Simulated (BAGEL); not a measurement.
# C2H4F2N (SMILES CN[C](F)F): UHF/cc-pVDZ (density fitting with qzvpp-jkfit)

Aim: the electronic atomisation energy of C2H4F2N at UHF/cc-pVDZ (density fitting with qzvpp-jkfit), from 5 runs. 

The results are computed with BAGEL 1.2.2.

16 further runs of the same task are left out: 16 set aside as unsound or not needed.

### Step 1. The system as given

C2H4F2N: 9 atoms, total charge 0, spin state doublet. SMILES: `CN[C](F)F`. The coordinates come from a GFN2-xTB relaxation. This is one conformer, not always the lowest.

Bond lengths: C1–N2 1.444 Å, N2–C3 1.375 Å, C3–F4 1.359 Å, C3–F5 1.352 Å, C1–H6 1.088 Å, C1–H7 1.088 Å, C1–H8 1.096 Å, N2–H9 1.010 Å. Some angles: C1–N2–C3 122.3°, N2–C3–F4 114.7°, N2–C3–F5 116.0°, F4–C3–F5 109.0°, C1–N2–H9 116.9°, C3–N2–H9 114.3°, N2–C1–H6 108.9°, N2–C1–H7 108.8°, N2–C1–H8 112.0°, H6–C1–H7 109.2°.

### Step 2. The energy at UHF/cc-pVDZ (density fitting with qzvpp-jkfit)

Contents of input.json:

```json
{ "bagel" : [

{
  "title" : "molecule",
  "basis" : "cc-pvdz.json",
  "df_basis" : "qzvpp-jkfit",
  "angstrom" : true,
  "geometry" : [
    { "atom" : "C", "xyz" : [      -0.932280,       0.211670,      -0.567540 ] },
    { "atom" : "N", "xyz" : [      -0.084110,       0.168060,       0.600880 ] },
    { "atom" : "C", "xyz" : [       1.285570,       0.085890,       0.511240 ] },
    { "atom" : "F", "xyz" : [       1.858000,      -0.807790,       1.360600 ] },
    { "atom" : "F", "xyz" : [       1.788570,      -0.102860,      -0.729450 ] },
    { "atom" : "H", "xyz" : [      -1.883370,       0.665110,      -0.296930 ] },
    { "atom" : "H", "xyz" : [      -0.448980,       0.820360,      -1.329160 ] },
    { "atom" : "H", "xyz" : [      -1.110620,      -0.786630,      -0.982370 ] },
    { "atom" : "H", "xyz" : [      -0.472790,      -0.253820,       1.432730 ] }
  ]
},

{
  "title" : "uhf",
  "nopen" : 1
},

{
  "title" : "print",
  "file" : "orbitals.molden",
  "orbitals" : true
}

]}
```

The basis set cc-pVDZ is read from a file made from the Basis Set Exchange's data (not shown).

Command:

```
BAGEL_NUM_THREADS=1 BAGEL input.json > input.out
```

Log:

```text
* using 1 threads per process

  ===============================================================
  ===============================================================

  *** Geometry ***

  { "atom" : "C", "xyz" : [     -1.761754,      0.399998,     -1.072495 ] },
  { "atom" : "N", "xyz" : [     -0.158945,      0.317587,      1.135499 ] },
  { "atom" : "C", "xyz" : [      2.429375,      0.162309,      0.966104 ] },
[... 5 lines of this table left out ...]
  { "atom" : "H", "xyz" : [     -0.893444,     -0.479650,      2.707467 ] },

  Number of auxiliary basis functions:      453

  Since a DF basis is specified, we compute 2- and 3-index integrals:
    o Being stored without compression. Storage requirement is 0.029 GB

  Number of basis functions:       90
  Number of electrons      :       41

    * METHOD: MOLECULE                             0.30

  *** Open-shell HF ***

  === Nuclear Repulsion ===
   185.6179793967

      * DIIS with orbital gradients will be used.

  === UHF iteration (cc-pvdz.json) ===
      0       -331.08976506          0.03154159           0.17
      1       -331.27665574          0.01967719           0.16
      2       -331.32708131          0.01092249           0.16
[... 14 lines of this table left out ...]
     17       -331.35190428          0.00000001           0.16
    * SCF iteration converged.

    * S^2 (UHF) is 0.7574

    * Permanent dipole moment:
           (    1.134368,    -0.076332,    -0.010523) a.u.

    * METHOD: UHF                                  2.90

    * METHOD: PRINT                                0.01

  ===============================================================
```

It took 3.6 s on 1 thread of Intel Xeon Platinum 8488C (Sapphire Rapids), shared host; peak memory 0.11 GiB.

### Step 3. The C atom

Contents of input.json:

```json
{ "bagel": [

{
  "title": "molecule",
  "basis": "cc-pvdz.json",
  "df_basis": "qzvpp-jkfit",
  "angstrom": true,
  "geometry": [
    { "atom": "C", "xyz": [       0.000000,       0.000000,       0.000000 ] }
  ]
},

{ "title": "uhf", "nopen": 2 },

{ "title": "print", "file": "orbitals.molden", "orbitals": true }

]}
```

The basis set cc-pVDZ is read from a file made from the Basis Set Exchange's data (not shown).

Run the same way, it converges to -37.68654 Eh (log not shown).

### Step 4. The F atom at the same level

Contents of job.json:

```json
{ "bagel" : [

{
  "title" : "molecule",
  "basis" : "cc-pvdz.json",
  "df_basis" : "qzvpp-jkfit",
  "angstrom" : true,
  "geometry" : [
    { "atom" : "F", "xyz" : [       0.000000,       0.000000,       0.000000 ] }
  ]
},

{
  "title" : "uhf",
  "charge" : 0,
  "nopen" : 1
},

{
  "title" : "print",
  "file" : "orbitals.molden",
  "orbitals" : true
}

]}
```

The basis set cc-pVDZ is read from a file made from the Basis Set Exchange's data (not shown).

Run the same way, it converges to -99.37523 Eh (log not shown).

### Step 5. The H atom

Contents of input.json:

```json
{ "bagel": [

{
  "title": "molecule",
  "basis": "cc-pvdz.json",
  "df_basis": "qzvpp-jkfit",
  "angstrom": "true",
  "geometry": [
    { "atom": "H", "xyz": [       0.000000,       0.000000,       0.000000 ] }
  ]
},

{
  "title": "uhf",
  "nopen": 1
},

{
  "title": "print",
  "file": "orbitals.molden",
  "orbitals": "true"
}

]}
```

The basis set cc-pVDZ is read from a file made from the Basis Set Exchange's data (not shown).

Run the same way, it converges to -0.49928 Eh (log not shown).

### Step 6. The N atom

Contents of hf.json:

```json
{ "bagel": [

{
  "title": "molecule",
  "basis": "cc-pvdz.json",
  "df_basis": "qzvpp-jkfit",
  "angstrom": true,
  "geometry": [
    { "atom": "N", "xyz": [    0.000000,    0.000000,    0.000000 ] }
  ]
},
{ "title": "uhf", "nopen": 3 },
{ "title": "print", "file": "orbitals.molden", "orbitals": true }

]}
```

The basis set cc-pVDZ is read from a file made from the Basis Set Exchange's data (not shown).

Run the same way, it converges to -54.39111 Eh (log not shown).

### Step 7. Summary of results

At UHF/cc-pVDZ (density fitting with qzvpp-jkfit):

| quantity | value |
| --- | --- |
| molecule: total energy | -331.35190 Eh |
| molecule: dipole moment | 2.89 D |
| molecule: ⟨S²⟩ | 0.757 |
| C atom: total energy | -37.68654 Eh |
| C atom: dipole moment | 0.00 D |
| C atom: ⟨S²⟩ | 2.006 |
| F atom: total energy | -99.37523 Eh |
| F atom: dipole moment | 0.00 D |
| F atom: ⟨S²⟩ | 0.752 |
| H atom: total energy | -0.49928 Eh |
| H atom: dipole moment | 0.00 D |
| H atom: ⟨S²⟩ | 0.750 |
| N atom: total energy | -54.39111 Eh |
| N atom: dipole moment | 0.00 D |
| N atom: ⟨S²⟩ | 3.754 |
| electronic atomisation energy | 22.861 eV |

Taking the molecule apart into free atoms costs 22.86 eV (2206 kJ/mol), before zero-point energy and without spin-orbit coupling. Hartree–Fock lacks the correlation of the bonding pairs, which as a rule makes this value much too low; in minimal bases other errors can mask that.
